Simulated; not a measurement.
# Ca2Zr3Se3: what a guessed cell relaxes into, part 3 of 3

The task: take a trial cell of Ca2Zr3Se3 to zero force and stress.

DFT PBE, scalar-relativistic, plane waves, PAW. Earlier steps stand in the parts before.

### 4 Spin check on a coarse mesh

Input file input.yaml:

```yaml
crystal:
  lattice:
    - [5.7555069186, 0.0, 0.0]
    - [0.0, 5.7555069186, 0.0]
    - [0.0, 0.0, 5.7555069186]
  atoms:
    - { symbol: Ca, position: [0.0, 0.0, 0.0] }
    - { symbol: Ca, position: [0.5, 0.5, 0.5] }
    - { symbol: Zr, position: [0.0, 0.5, 0.5], spin: 1.0 }
    - { symbol: Zr, position: [0.5, 0.0, 0.5], spin: 1.0 }
    - { symbol: Zr, position: [0.5, 0.5, 0.0], spin: 1.0 }
    - { symbol: Se, position: [0.5, 0.0, 0.0] }
    - { symbol: Se, position: [0.0, 0.5, 0.0] }
    - { symbol: Se, position: [0.0, 0.0, 0.5] }
basis:
  ecutwfc: 420
kpoints:
  mp_grid: { grid: [4, 4, 4] }
hamiltonian:
  xc: pbe
scf:
  occupations: { method: gaussian, width: 0.1 }
  lower_state_search: "off"
output:
  forces: true
  stress: true
  eigenvalues: true
  populations: true
magnetization:
  spin_polarized: true
```

On the command line:

```
$ dft run input.yaml --threads 1 --pin off --max-ram 2048MiB --backend cpu --events-out ev --progress --plain --runs-dir out
```

The program printed (excerpt; [...] marks lines left out):

```text
[...]
SCF converged after 19 iterations
Magnetization: 1.1258 μB (52.5629 up, 51.4371 down)
Absolute magnetization: 1.1363 μB (∫|ρ↑−ρ↓|, with the PAW one-centre terms)
Spin contamination: 0.0311 ħ² per cell (⟨S²⟩ above its minimum at these occupations)
[...]
Free energy (F): -32596.341723 eV
[...]
E sigma→0 (E₀):  -32596.320434 eV
Entropy (-TS):   -0.042579 eV (-5.322 meV/atom)
Fermi energy:    11.643774 eV
[...]
  P = ⅓ Tr σ = 0.0067 GPa (0.067 kbar)
--- Band table (eV; the first three rows and the last of 20) ---
[...]
--- Löwdin populations: 8 sites ---
  site symbol       q [e]    m [muB]
     0     Ca      8.3752     0.0012
     1     Ca      8.7079     0.0120
     2     Zr     12.0284     0.3421
     3     Zr     12.0284     0.3421
     4     Zr     12.0284     0.3421
     5     Se     16.5806    -0.0058
     6     Se     16.5806    -0.0058
     7     Se     16.5806    -0.0058
  spilling = 0.010479 (of n_electrons = 104.000000)
```

Wall time 35 s (1 thread of Arm Neoverse V2, shared host); peak memory 0.58 GiB.

By site:

```csv
atom,moment in the atom's sphere (μB),Löwdin electrons
Ca1,0.00,8.38
Ca2,0.16,8.71
Zr3,0.19,12.03
Zr4,0.19,12.03
Zr5,0.19,12.03
Se6,0.00,16.58
Se7,0.00,16.58
Se8,0.00,16.58
```

The Löwdin counts miss 1.09 of the 104 electrons, which the atomic orbitals do not span, so they are no charges.

The same cell is solved with trial moments on Zr. The largest site moment that stays is 0.19 μB and the cell's total 1.13 μB. The workflow keeps spin only above 0.25 μB on a site, so the next run goes without spin, although a moment survived, so a magnetic state may lie a little lower.

### 5 Full relaxation

The end of the coarse run is made exact in the group found at a tolerance of 0.06 Å and reduced to its primitive cell.

Input file input.yaml:

```yaml
crystal:
  lattice:
    - [5.7555069186, 0.0, 0.0]
    - [0.0, 5.7555069186, 0.0]
    - [0.0, 0.0, 5.7555069186]
  atoms:
    - { symbol: Ca, position: [0.0, 0.0, 0.0] }
    - { symbol: Ca, position: [0.5, 0.5, 0.5] }
    - { symbol: Zr, position: [0.0, 0.5, 0.5] }
    - { symbol: Zr, position: [0.5, 0.0, 0.5] }
    - { symbol: Zr, position: [0.5, 0.5, 0.0] }
    - { symbol: Se, position: [0.5, 0.0, 0.0] }
    - { symbol: Se, position: [0.0, 0.5, 0.0] }
    - { symbol: Se, position: [0.0, 0.0, 0.5] }
basis:
  ecutwfc: 420
kpoints:
  mp_grid: { grid: [8, 8, 8] }
hamiltonian:
  xc: pbe
scf:
  occupations: { method: gaussian, width: 0.1 }
output:
  forces: true
  stress: true
  eigenvalues: true
relax:
  adjacent_minimum: "off"
  f_tol: 0.01
  max_steps: 80
  cell: { stress_tol: 0.05 }
```

On the command line:

```
$ dft run input.yaml --threads 1 --pin off --max-ram 2048MiB --backend cpu --events-out ev --progress --plain --runs-dir out
```

The program printed:

```text
Warning: RAYON_NUM_THREADS=1 ignored (pool sized by the plan → 1); use --threads N
[... 10 set-up lines as earlier in the session ...]
Crystal: 8 atoms, lattice volume = 190.656 Å³
Basis set: ecut = 420 eV, 3743 PW (Γ), exchange–correlation on 80×80×80 points (8 copies of the dense FFT grid, shifted against one another)
Bands: 63, of which v1, the nominal top of the filled ones, is band 52 counted from 1 (51 counted from 0)
[... 1 set-up line as earlier in the session ...]
Space group: Pm-3m (ITA 221), of the structure as read, at distance tolerance 5.8e-5 Å
k-points: 35 of 512
[... 10 set-up lines as earlier in the session ...]
SCF iter   1: F=—  HF=-32596.408253 eV  |F-HF|=—  |Δ(HF+E_count)|=         —  Δρ=6.57e-3  dr2=9.83e-2  ethr=1.77e-3  ⟨swp⟩=8.2  Hψ=9348  notcnv=0
preconditioner: auto → Kerker (q_TF=auto, 2.466 Å⁻¹)  [metal: Δε(μ)=0.007 eV  Ē_g=6.321 eV  σ=0.100 eV  W_gap=0.04  n_scr=56 (ndim 8)  ℏωp=15.7 eV  f_vac=0.000  D(μ)=9.46/eV (n_scr^D=80)]
SCF iter   2: F=—  HF=-32596.391037 eV  |F-HF|=—  |Δ(HF+E_count)|=   1.72e-2  Δρ=3.35e-3  dr2=2.88e-2  ethr=9.45e-5  ⟨swp⟩=2.0  Hψ=2679  notcnv=0
SCF iter   3: F=—  HF=-32596.385244 eV  |F-HF|=—  |Δ(HF+E_count)|=   5.79e-3  Δρ=5.34e-4  dr2=6.24e-4  ethr=2.77e-5  ⟨swp⟩=2.0  Hψ=2575  notcnv=0
SCF iter   4: F=—  HF=-32596.385190 eV  |F-HF|=—  |Δ(HF+E_count)|=   5.40e-5  Δρ=1.97e-4  dr2=1.52e-4  ethr=6.00e-7  ⟨swp⟩=2.1  Hψ=3838  notcnv=0
SCF iter   5: F=—  HF=-32596.385173 eV  |F-HF|=—  |Δ(HF+E_count)|=   1.61e-5  Δρ=6.69e-5  dr2=2.29e-5  ethr=1.46e-7  ⟨swp⟩=2.0  Hψ=3779  notcnv=0
SCF iter   6: F=—  HF=-32596.385120 eV  |F-HF|=—  |Δ(HF+E_count)|=   5.38e-5  Δρ=3.51e-5  dr2=5.29e-6  ethr=2.21e-8  ⟨swp⟩=2.0  Hψ=3764  notcnv=0  defer=18
SCF iter   7: F=—  HF=-32596.385119 eV  |F-HF|=—  |Δ(HF+E_count)|=   6.46e-7  Δρ=1.20e-5  dr2=5.58e-7  ethr=5.08e-9  ⟨swp⟩=2.0  Hψ=3791  notcnv=0  defer=21
SCF iter   8: F=-32596.385119 eV  HF=-32596.385119 eV  |F-HF|=8.14e-9  |Δ(HF+E_count)|=   1.02e-8  Δρ=3.86e-6  dr2=4.42e-8  ethr=9.62e-11  ⟨swp⟩=9.2  Hψ=8568  notcnv=0
SCF 1 converged in 8 iterations: F = -32596.385119 eV  dr2 = 4.42e-8
relax step   1: F+E_penalty+E_count = -32596.38511904 eV  Δ(F+E_penalty+E_count) = +0.000e0 eV  max|allowed force component| = 4.595e-29 eV/Å  Δτ_max = 0.0000 Å  P = -0.303 GPa  Ω = 190.656 Å³  (8 SCF iters, dr2 threshold 1.00e-7 eV, accepted)
Crystal: 8 atoms, lattice volume = 188.860 Å³
[... 2 set-up lines as earlier in the session ...]
iter 1 solved again at ethr=5.99e-6 eV; its pass at ethr=3.10e-3 eV (dr2=6.23e-3 eV) is discarded
SCF iter   1: F=—  HF=-32596.386934 eV  |F-HF|=—  |Δ(HF+E_count)|=         —  Δρ=9.54e-4  dr2=6.37e-3  ethr=5.99e-6  ⟨swp⟩=1.9  Hψ=7926  notcnv=0
preconditioner: auto → Kerker (q_TF=auto, 2.470 Å⁻¹)  [metal: Δε(μ)=0.009 eV  Ē_g=6.395 eV  σ=0.100 eV  W_gap=0.05  n_scr=56 (ndim 8)  ℏωp=15.8 eV  f_vac=0.000  D(μ)=10.17/eV (n_scr^D=92)]
SCF iter   2: F=—  HF=-32596.386009 eV  |F-HF|=—  |Δ(HF+E_count)|=   9.25e-4  Δρ=4.91e-4  dr2=1.94e-3  ethr=5.99e-6  ⟨swp⟩=1.1  Hψ=2208  notcnv=0
SCF iter   3: F=—  HF=-32596.385572 eV  |F-HF|=—  |Δ(HF+E_count)|=   4.37e-4  Δρ=1.51e-4  dr2=9.36e-5  ethr=1.86e-6  ⟨swp⟩=2.0  Hψ=2692  notcnv=0
SCF iter   4: F=—  HF=-32596.385505 eV  |F-HF|=—  |Δ(HF+E_count)|=   6.68e-5  Δρ=6.43e-5  dr2=7.50e-6  ethr=9.00e-8  ⟨swp⟩=2.1  Hψ=3925  notcnv=0
SCF iter   5: F=—  HF=-32596.385504 eV  |F-HF|=—  |Δ(HF+E_count)|=   1.39e-6  Δρ=2.24e-5  dr2=1.32e-6  ethr=7.21e-9  ⟨swp⟩=2.0  Hψ=3825  notcnv=0
SCF iter   6: F=-32596.385504 eV  HF=-32596.385504 eV  |F-HF|=8.99e-8  |Δ(HF+E_count)|=   4.42e-9  Δρ=6.38e-6  dr2=1.74e-7  ethr=2.21e-10  ⟨swp⟩=3.4  Hψ=9492  notcnv=0
SCF 2 converged in 6 iterations: F = -32596.385504 eV  dr2 = 1.74e-7
relax step   2: F+E_penalty+E_count = -32596.38550377 eV  Δ(F+E_penalty+E_count) = -3.847e-4 eV  max|allowed force component| = 8.908e-30 eV/Å  Δτ_max = 0.0000 Å  P = +0.262 GPa  Ω = 188.860 Å³  energy of the carried Pulay correction = +1.236e-4 eV  (6 SCF iters, dr2 threshold 2.30e-7 eV, accepted)
Crystal: 8 atoms, lattice volume = 189.687 Å³
iter 1 solved again at ethr=1.32e-6 eV; its pass at ethr=3.10e-3 eV (dr2=1.37e-3 eV) is discarded
SCF iter   1: F=—  HF=-32596.386460 eV  |F-HF|=—  |Δ(HF+E_count)|=         —  Δρ=4.43e-4  dr2=1.38e-3  ethr=1.32e-6  ⟨swp⟩=2.3  Hψ=8129  notcnv=0
preconditioner: auto → Kerker (q_TF=auto, 2.468 Å⁻¹)  [metal: Δε(μ)=0.002 eV  Ē_g=6.392 eV  σ=0.100 eV  W_gap=0.01  n_scr=56 (ndim 8)  ℏωp=15.7 eV  f_vac=0.000  D(μ)=10.52/eV (n_scr^D=92)]
SCF iter   2: F=—  HF=-32596.386260 eV  |F-HF|=—  |Δ(HF+E_count)|=   2.01e-4  Δρ=2.25e-4  dr2=4.05e-4  ethr=1.32e-6  ⟨swp⟩=1.1  Hψ=2208  notcnv=0
SCF iter   3: F=—  HF=-32596.386166 eV  |F-HF|=—  |Δ(HF+E_count)|=   9.37e-5  Δρ=7.11e-5  dr2=2.22e-5  ethr=3.90e-7  ⟨swp⟩=2.0  Hψ=2685  notcnv=0
SCF iter   4: F=—  HF=-32596.386114 eV  |F-HF|=—  |Δ(HF+E_count)|=   5.21e-5  Δρ=3.04e-5  dr2=1.55e-6  ethr=2.13e-8  ⟨swp⟩=2.0  Hψ=3925  notcnv=0
SCF iter   5: F=—  HF=-32596.386114 eV  |F-HF|=—  |Δ(HF+E_count)|=   2.80e-7  Δρ=1.09e-5  dr2=2.53e-7  ethr=1.49e-9  ⟨swp⟩=2.0  Hψ=3833  notcnv=0
SCF iter   6: F=-32596.386114 eV  HF=-32596.386114 eV  |F-HF|=1.35e-8  |Δ(HF+E_count)|=   1.78e-8  Δρ=2.79e-6  dr2=3.05e-8  ethr=1.64e-10  ⟨swp⟩=4.3  Hψ=6481  notcnv=0
SCF 3 converged in 6 iterations: F = -32596.386114 eV  dr2 = 3.05e-8
relax step   3: F+E_penalty+E_count = -32596.38611370 eV  Δ(F+E_penalty+E_count) = -6.099e-4 eV  max|allowed force component| = 3.409e-29 eV/Å  Δτ_max = 0.0000 Å  P = -0.002 GPa  Ω = 189.687 Å³  energy of the carried Pulay correction = +6.653e-5 eV  (6 SCF iters, dr2 threshold 1.71e-7 eV, accepted)
Initial wavefunctions: pseudopotential atomic-orbital guess (no wavefunctions were taken with the density)
iter 1 solved again at ethr=3.75e-7 eV; its pass at ethr=3.10e-3 eV (dr2=3.90e-4 eV) is discarded
SCF iter   1: F=—  HF=-32596.386099 eV  |F-HF|=—  |Δ(HF+E_count)|=         —  Δρ=5.67e-6  dr2=4.41e-8  ethr=3.75e-7  ⟨swp⟩=2.9  Hψ=14087  notcnv=0
eigensolver tolerance schedule: the retry pair's looser diagonalisation over-reported the residual by 8844.68 of it (diagonalisation noise at an unbounded share of the residual, at the tolerance the schedule requests for it); recorded, not acted on — ethr = c·dr2/N_el stays at c = 1.0e-1
preconditioner: auto → Kerker (q_TF=auto, 2.468 Å⁻¹)  [metal: Δε(μ)=0.005 eV  Ē_g=6.392 eV  σ=0.100 eV  W_gap=0.03  n_scr=56 (ndim 8)  ℏωp=15.7 eV  f_vac=0.000  D(μ)=10.40/eV (n_scr^D=92)]
SCF iter   2: F=—  HF=-32596.386049 eV  |F-HF|=—  |Δ(HF+E_count)|=   4.98e-5  Δρ=3.31e-6  dr2=2.09e-8  ethr=4.24e-11  ⟨swp⟩=3.0  Hψ=5852  notcnv=0
SCF iter   3: F=—  HF=-32596.386049 eV  |F-HF|=—  |Δ(HF+E_count)|=   3.81e-9  Δρ=1.15e-6  dr2=6.10e-9  ethr=2.01e-11  ⟨swp⟩=2.1  Hψ=2513  notcnv=0
SCF iter   4: F=—  HF=-32596.386049 eV  |F-HF|=—  |Δ(HF+E_count)|=   1.46e-9  Δρ=8.12e-7  dr2=9.21e-10  ethr=5.87e-12  ⟨swp⟩=2.0  Hψ=2735  notcnv=0
SCF iter   5: F=—  HF=-32596.386049 eV  |F-HF|=—  |Δ(HF+E_count)|=  2.33e-10  Δρ=5.57e-7  dr2=2.18e-10  ethr=1.00e-12  ⟨swp⟩=2.0  Hψ=3838  notcnv=0
SCF iter   6: F=-32596.386049 eV  HF=-32596.386049 eV  |F-HF|=2.91e-11  |Δ(HF+E_count)|=  3.60e-10  Δρ=1.80e-7  dr2=2.89e-11  ethr=1.00e-12  ⟨swp⟩=5.1  Hψ=7455  notcnv=0
SCF 4 converged in 6 iterations: F = -32596.386049 eV  dr2 = 2.89e-11
relax step   4: F+E_penalty+E_count = -32596.38604887 eV  Δ(F+E_penalty+E_count) = +6.483e-5 eV  max|allowed force component| = 2.307e-29 eV/Å  Δτ_max = 0.0000 Å  P = -0.002 GPa  Ω = 189.687 Å³  stress off target by 2.24e-3 GPa  SCF on the basis re-selected at this cell (its energy is not comparable with the rows above)  (6 SCF iters)
basis re-selected at this cell: Δ(F+E_penalty+E_count) = +6.483e-5 eV, ΔP = -0.000 GPa vs the last step (what re-selecting the basis moved, of the pressure what is left beyond the Pulay correction that the steps carried, after the strain that the cell walked since its last selection, with what the two solves' SCF thresholds leave and, on support functions, any second-order correction that the steps lacked; it is no measure of the basis error at this ecutwfc). This SCF's stress stands 2.24e-3 GPa from its target on what of the cell is left free (relax.cell.stress_tol is 5.00e-2 GPa) and its largest allowed force component is 2.31e-29 eV/Å (relax.f_tol is 1.00e-2 eV/Å): within both
SCF converged after 6 iterations
Free energy (F): -32596.386049 eV
Harris-Foulkes:  -32596.386049 eV  (|F-HF|=2.91e-11)
Internal energy: -32596.334029 eV  (E = F + TS)
E sigma→0 (E₀):  -32596.360039 eV
Entropy (-TS):   -0.052020 eV (-6.503 meV/atom)
Fermi energy:    11.634818 eV
--- Per-component energies (eV) ---
  E_band       = -1641.505726
  E_kinetic    = 1919.162663
  E_local      = -10620.974840  (includes V_loc(G=0)·N_el)
  E_nonlocal   = -1413.902871
  E_hartree    = 4701.200433
  E_xc         = -1073.689038
  E_vxc        = -1212.402239  (∫ρ·V_xc dr)
  E_paw        = -16314.982250  (= ΣΔE_a)
  E_vpaw       = 284.212451  (= ΣTr[D̂ρ^β])
  E_aug_tail   = -0.001702  (compensation charges beyond the density's cutoff)
  E_ewald      = -9793.146423
  E_smearing   = -0.052020  (= −TS)
  E_closure    = -0.000000  (closes the sum)
  Σ components = -32596.386049   (vs F -32596.386049, Δ=0.00e0)
--- Forces (eV/Å), atoms counted from 1 ---
  atom   1  Ca     0.00000000    -0.00000000     0.00000000
  atom   2  Ca     0.00000000     0.00000000     0.00000000
  atom   3  Zr    -0.00000000     0.00000000     0.00000000
  atom   4  Zr    -0.00000000    -0.00000000     0.00000000
  atom   5  Zr    -0.00000000    -0.00000000    -0.00000000
  atom   6  Se    -0.00000000     0.00000000    -0.00000000
  atom   7  Se     0.00000000    -0.00000000     0.00000000
  atom   8  Se    -0.00000000     0.00000000     0.00000000
  max |Σ_I F_I| component: 2.63e-29 eV/Å
--- Stress (GPa, compression-positive) ---
       -0.002244       0.000000       0.000000
        0.000000      -0.002244      -0.000000
        0.000000      -0.000000      -0.002244
  P = ⅓ Tr σ = -0.0022 GPa (-0.022 kbar)
--- Band table (eV; the first three rows and the last of 35) ---
  k-point 0: bands = ["-37.9353", "-37.9290", "-37.9290", "-37.0294", "-37.0276", "-37.0276", "-37.0180", "-37.0180", "-37.0180", "-37.0124", "-37.0124", "-37.0121", "-37.0087", "-37.0087", "-37.0087", "-37.0083", "-37.0083", "-37.0083", "-29.8320", "-28.2582", "-16.1083", "-16.1083", "-16.1083", "-16.0930", "-16.0930", "-16.0930", "-15.8212", "-15.8212", "-15.8212", "-10.9116", "-10.9116", "-10.9116", "-9.3880", "-9.3880", "-9.3880", "-2.8536", "-2.3494", "-2.3494", "6.8067", "6.8067", "6.8067", "8.1080", "8.1080", "8.1080", "8.8331", "8.8331", "8.8331", "9.0277", "9.6071", "9.6071", "9.6071", "11.2974", "11.2974", "11.4818", "11.4818", "11.4818", "12.4841", "12.8100", "12.8100", "13.4151", "13.4634", "13.4634", "13.7633"]
  k-point 1: bands = ["-37.9350", "-37.9292", "-37.9289", "-37.0294", "-37.0277", "-37.0277", "-37.0180", "-37.0180", "-37.0180", "-37.0124", "-37.0124", "-37.0122", "-37.0087", "-37.0086", "-37.0086", "-37.0083", "-37.0083", "-37.0083", "-29.8320", "-28.2586", "-16.1080", "-16.1075", "-16.1075", "-16.0936", "-16.0934", "-16.0934", "-15.8215", "-15.8215", "-15.8158", "-10.9136", "-10.9116", "-10.9116", "-9.4019", "-9.3883", "-9.3883", "-2.8197", "-2.3478", "-2.3290", "6.7017", "6.8162", "6.8162", "7.8723", "8.0073", "8.0073", "8.4251", "8.7352", "8.7352", "9.2646", "9.6439", "9.8319", "9.8319", "11.3127", "11.3893", "11.4078", "11.6487", "11.6487", "12.5761", "12.7981", "13.0108", "13.3868", "13.6263", "13.6263", "13.6714"]
  k-point 2: bands = ["-37.9341", "-37.9296", "-37.9286", "-37.0295", "-37.0279", "-37.0279", "-37.0180", "-37.0180", "-37.0180", "-37.0125", "-37.0124", "-37.0122", "-37.0087", "-37.0086", "-37.0086", "-37.0083", "-37.0083", "-37.0083", "-29.8321", "-28.2597", "-16.1073", "-16.1053", "-16.1053", "-16.0948", "-16.0944", "-16.0944", "-15.8225", "-15.8225", "-15.8026", "-10.9184", "-10.9116", "-10.9116", "-9.4356", "-9.3890", "-9.3890", "-2.7295", "-2.3515", "-2.2790", "6.4749", "6.8431", "6.8431", "7.3943", "7.8037", "7.8037", "7.8368", "8.5649", "8.5649", "9.5449", "9.7452", "10.3380", "10.3380", "11.2200", "11.3516", "11.6120", "12.0579", "12.0579", "12.6282", "12.7923", "13.1209", "13.2300", "13.2300", "13.2881", "13.7660"]
  k-point 34: bands = ["-37.9292", "-37.9292", "-37.9292", "-37.0296", "-37.0296", "-37.0296", "-37.0180", "-37.0180", "-37.0180", "-37.0128", "-37.0128", "-37.0128", "-37.0085", "-37.0085", "-37.0085", "-37.0084", "-37.0084", "-37.0084", "-29.8323", "-28.2669", "-16.1386", "-16.1386", "-16.1386", "-16.0635", "-16.0635", "-16.0635", "-15.8138", "-15.7678", "-15.7678", "-10.9226", "-10.9226", "-10.9226", "-9.4877", "-9.4877", "-9.4877", "-2.1107", "-2.1107", "-2.1107", "5.5333", "5.7278", "5.7278", "5.7278", "7.1316", "7.1316", "7.1316", "7.8544", "7.8544", "10.9673", "11.3406", "11.3406", "11.3406", "13.1045", "13.1045", "13.1045", "13.1047", "13.1047", "13.1047", "13.1385", "13.1385", "13.3518", "13.8768", "13.8768", "13.8768"]
--- Relaxed structure (3 steps of the walk, 3 accepted, 1 SCFs on fresh bases) ---
  F+E_penalty+E_count = -32596.38604887 eV   max|allowed force component| = 2.307e-29 eV/Å   (the final SCF, on the basis selected at the relaxed cell)
  cell:  # Å, volume = 189.6873 Å³
    - [5.745741747478387, 8.345696425678021e-34, 1.2839532962581572e-34]
    - [7.703719777548943e-34, 5.745741747478387, 0.0]
    - [1.2839532962581572e-34, 0.0, 5.745741747478387]
  atoms:
    - { symbol: Ca, position: [-3.2317354360001007e-45, -3.6694996060673342e-47, -1.0271428702944417e-46] }
    - { symbol: Ca, position: [0.5, 0.5, 0.5] }
    - { symbol: Zr, position: [-1.2748954028904269e-46, 0.5, 0.5] }
    - { symbol: Zr, position: [0.5, 8.95910730822904e-48, 0.5] }
    - { symbol: Zr, position: [0.5, 0.5, -1.269563237293793e-48] }
    - { symbol: Se, position: [0.5, 1.6560450143731244e-47, -1.1414041694448722e-47] }
    - { symbol: Se, position: [-9.694972888211623e-46, 0.5, 3.8042328529423753e-48] }
    - { symbol: Se, position: [-1.003723377316248e-45, 4.446197146876403e-47, 0.5] }
```

It took 1.7 min on 1 thread of Arm Neoverse V2, shared host; peak memory 0.64 GiB.

The steps of the relaxation:

```csv
step,energy from step 1 (eV/cell),largest force component (eV/Å),pressure (GPa),volume (Å³)
1,0.0000,0.0000,-0.30,190.66
2,-0.0004,0.0000,0.26,188.86
3,-0.0010,0.0000,0.00,189.69
4,-0.0009,0.0000,0.00,189.69
```

Step 1 is the start. Step 4 repeats the geometry before it on a plane-wave basis chosen anew for that cell, so its energy need not be comparable with the rows above.

|  | before | after | change |
| --- | --- | --- | --- |
| a (Å) | 5.756 | 5.746 | -0.2 % |
| b (Å) | 5.756 | 5.746 | -0.2 % |
| c (Å) | 5.756 | 5.746 | -0.2 % |
| volume (Å³/atom) | 23.83 | 23.71 | -0.5 % |
| shortest distance (Å) | 2.878 | 2.873 | -0.2 % |
| space group (0.01 Å) | Pm-3m | Pm-3m | same |

Forces and stress were held to the start's 48 operations: a distortion of lower symmetry was not tested.

### 6 A further run, with the input changed

input.yaml: that of step 5 with these lines changed.

```diff
@@ -2,5 +2,5 @@
   lattice:
-    - [5.7555069186, 0.0, 0.0]
-    - [0.0, 5.7555069186, 0.0]
-    - [0.0, 0.0, 5.7555069186]
+    - [3.04051438, 0.0, 0.0]
+    - [0.0, 3.04051438, 0.0]
+    - [0.0, 0.0, 3.04051438]
   atoms:
@@ -22,10 +22,6 @@
   occupations: { method: gaussian, width: 0.1 }
+  max_iter: 100
 output:
   forces: true
+  eigenvalues: true
   stress: true
-  eigenvalues: true
-relax:
-  adjacent_minimum: "off"
-  f_tol: 0.01
-  max_steps: 80
-  cell: { stress_tol: 0.05 }
```

On the command line:

```
$ dft run input.yaml --threads 1 --pin off --max-ram 2048MiB --backend cpu --events-out ev --progress --plain --runs-dir out
```

The program printed (excerpt; [...] marks lines left out):

```text
Warning: RAYON_NUM_THREADS=1 ignored (pool sized by the plan → 1); use --threads N
[...]
[... 5 set-up lines as earlier in the session ...]
[...]
Crystal: 8 atoms, lattice volume = 28.109 Å³
[...]
  atom   5  Zr     0.00000000    -0.00000000     0.00000000
  atom   6  Se    -0.00000000     0.00000000    -0.00000000
  atom   7  Se    -0.00000000     0.00000000    -0.00000000
  atom   8  Se    -0.00000000     0.00000000    -0.00000000
[...]
--- Stress (GPa, compression-positive) ---
     6080.453556      -0.000000       0.000000
       -0.000000    6080.453556       0.000000
        0.000000       0.000000    6080.453556
  P = ⅓ Tr σ = 6080.4536 GPa (60804.536 kbar)
--- Band table (eV; the first three rows and the last of 35) ---
[...]
```

Run time: 16 s. Hardware: 1 thread of Arm Neoverse V2, shared host; peak memory 0.36 GiB.

### 7 A look at that input

This run ends as converged. It gives a pressure of 6080 GPa, far from the sound run.

Lengths in ångström are taken as bohr, or scaled as if they were, so every distance is 0.53 of its value. The shortest distance in the input is 1.52 Å, between atoms 1 (Ca) and 6 (Se).

Fix: remove the wrong conversion.

| run | ending | energy change | pressure (GPa) | gap (eV) | force (eV/Å) | cycles | time |
| --- | --- | --- | --- | --- | --- | --- | --- |
| step 5 | converged | 0 | 0.0 | 0.00 | 0.00 | - | 1.7 min |
| altered | converged | +71.13 eV/atom | 6080.5 | 0.00 | 0.00 | 11 | 16 s |

Changing the structure moves the energy by +71.13 eV/atom, and the pressure goes from 0.0 to 6080.5 GPa.

### 8 Results

The summary covers parts 1 to 3. Changes of volume or cell count from the first structure of part 1.

| quantity | value |
| --- | --- |
| symmetry at the end (tolerance 0.05 Å) | space group Pm-3m (No. 221) |
| conventional cell | a = 5.746 Å, b = 5.746 Å, c = 5.746 Å, α = 90.00°, β = 90.00°, γ = 90.00° |
| volume | 23.71 Å³/atom |
| energy over the elements | -0.49 eV/atom |
| gap on the mesh | none (metal) |

The space group Pm-3m (No. 221) is kept, and the volume per atom grows by 58.7 % from the first guess. It lies below the elements, which doesn't yet make it stable: competing phases were not computed in this session. No finished test with a distortion of lower symmetry is shown, so the end may be a saddle point. Other magnetic orders were not searched.
